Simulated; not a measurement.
# B4HRh8: a short molecular-dynamics run

A trajectory of B4HRh8, a defect cell with 13 atoms that was not relaxed first: 8 steps of 0.25 fs under a Langevin thermostat and barostat at 100 K and 1 GPa.

All numbers below are computed with an electronic-structure code (DFT PBE, plane waves, PAW, scalar-relativistic, no spin polarisation).

## 1. The starting structure

The cell holds 13 atoms (B4HRh8): a = 5.239 Å, b = 4.007 Å, c = 7.674 Å, α = 89.91°, β = 86.48°, γ = 87.10°.

Coordinates:

```
CELL_PARAMETERS angstrom
5.23498 0.13537 0.16606
0.09940 4.00584 0.00161
0.22795 0.00301 7.67104
ATOMIC_POSITIONS crystal
Rh 0.17758 0.24166 0.57850
Rh 0.34770 0.75211 0.08466
Rh 0.65193 0.25304 0.93327
Rh 0.82439 0.73061 0.42502
Rh 0.03113 0.26696 0.20803
Rh 0.49269 0.74748 0.71214
Rh 0.51322 0.24304 0.31206
Rh 0.96759 0.76526 0.81504
B 0.72013 0.23071 0.59592
B 0.77411 0.75192 0.09177
B 0.21079 0.27395 0.90485
B 0.27993 0.74334 0.40038
H 0.96115 0.25538 0.84444
```

## 2. The run

Contents of input.yaml:

```yaml
crystal:
  lattice:
    - [5.234981, 0.135366, 0.166058]
    - [0.099401, 4.005842, 0.001609]
    - [0.227947, 0.003007, 7.671042]
  atoms:
    - { symbol: Rh, position: [0.177577, 0.241662, 0.578501] }
    - { symbol: Rh, position: [0.347696, 0.752113, 0.084658] }
    - { symbol: Rh, position: [0.651926, 0.253035, 0.933272] }
    - { symbol: Rh, position: [0.824387, 0.73061, 0.425018] }
    - { symbol: Rh, position: [0.031134, 0.266961, 0.208035] }
    - { symbol: Rh, position: [0.492692, 0.74748, 0.712139] }
    - { symbol: Rh, position: [0.513216, 0.243039, 0.312057] }
    - { symbol: Rh, position: [0.967587, 0.765256, 0.815038] }
    - { symbol: B, position: [0.720127, 0.230707, 0.595922] }
    - { symbol: B, position: [0.774113, 0.751922, 0.091768] }
    - { symbol: B, position: [0.210786, 0.273951, 0.904854] }
    - { symbol: B, position: [0.279935, 0.743339, 0.400377] }
    - { symbol: H, position: [0.961154, 0.255381, 0.844441] }
kpoints:
  mp_grid: { grid: [3, 4, 2] }
magnetization:
  spin_polarized: false
scf:
  occupations: { method: gaussian, width: 0.1 }
  max_iter: 100
hamiltonian:
  pseudopotentials: { kind: paw }
  xc: pbe
basis:
  ecutwfc: 420
md:
  timestep: 0.25
  n_steps: 8
  ensemble: npt_langevin
  temperature: 100.0
  initial_velocities: maxwell_boltzmann
  seed: 104216
  pressure: 1.0
ecutwfc: 60
```

Run with:

```console
$ dft run input.yaml --threads 2 --pin off --max-ram 2560MiB --backend cpu --events-out ev --progress --plain --runs-dir out
```

Standard output:

```text
Error: YAML parse error: error: line 40 column 1: unknown field `ecutwfc`, expected one of crystal, accuracy, basis, kpoints, hamiltonian, magnetization, projection, total_charge, correlation, batch, efield, external_charges, scf, relax, neb, saddle, md, ramp, phonons, dielectric, real_time, elastic, magnetic_configurations, gw, evaluate, workflow, output, checkpoint, execution
  --> <input>:40:1
   |
38 |   seed: 104216
39 |   pressure: 1.0
40 | ecutwfc: 60
   | ^ unknown field `ecutwfc`, expected one of crystal, accuracy, basis, kpoints, hamiltonian, magnetization, projection, total_charge, correlation, batch, efield, external_charges, scf, relax, neb, saddle, md, ramp, phonons, dielectric, real_time, elastic, magnetic_configurations, gw, evaluate, workflow, output, checkpoint, execution
41 | checkpoint: { write: ck, compress: false, write_wavefunctions: fa…
   |
```

It took 0.02 s on 2 threads of Arm Neoverse V2, shared host; peak memory 0.022 GiB.

The input was refused before any calculation.

## 3. Reading the log

The run ended at the input check. It says: «line 40 column 1: unknown field `ecutwfc`, expected one of crystal, accuracy, basis, kpoints, hamiltonian, magnetization, ...»

The input holds a keyword that this program doesn't have at that place; such names come from other codes or other sections.

Remedy: take the foreign keyword out.

## 4. Results

```
quantity    value
 outcome  refused
```

What this shows: No trajectory came of this input.
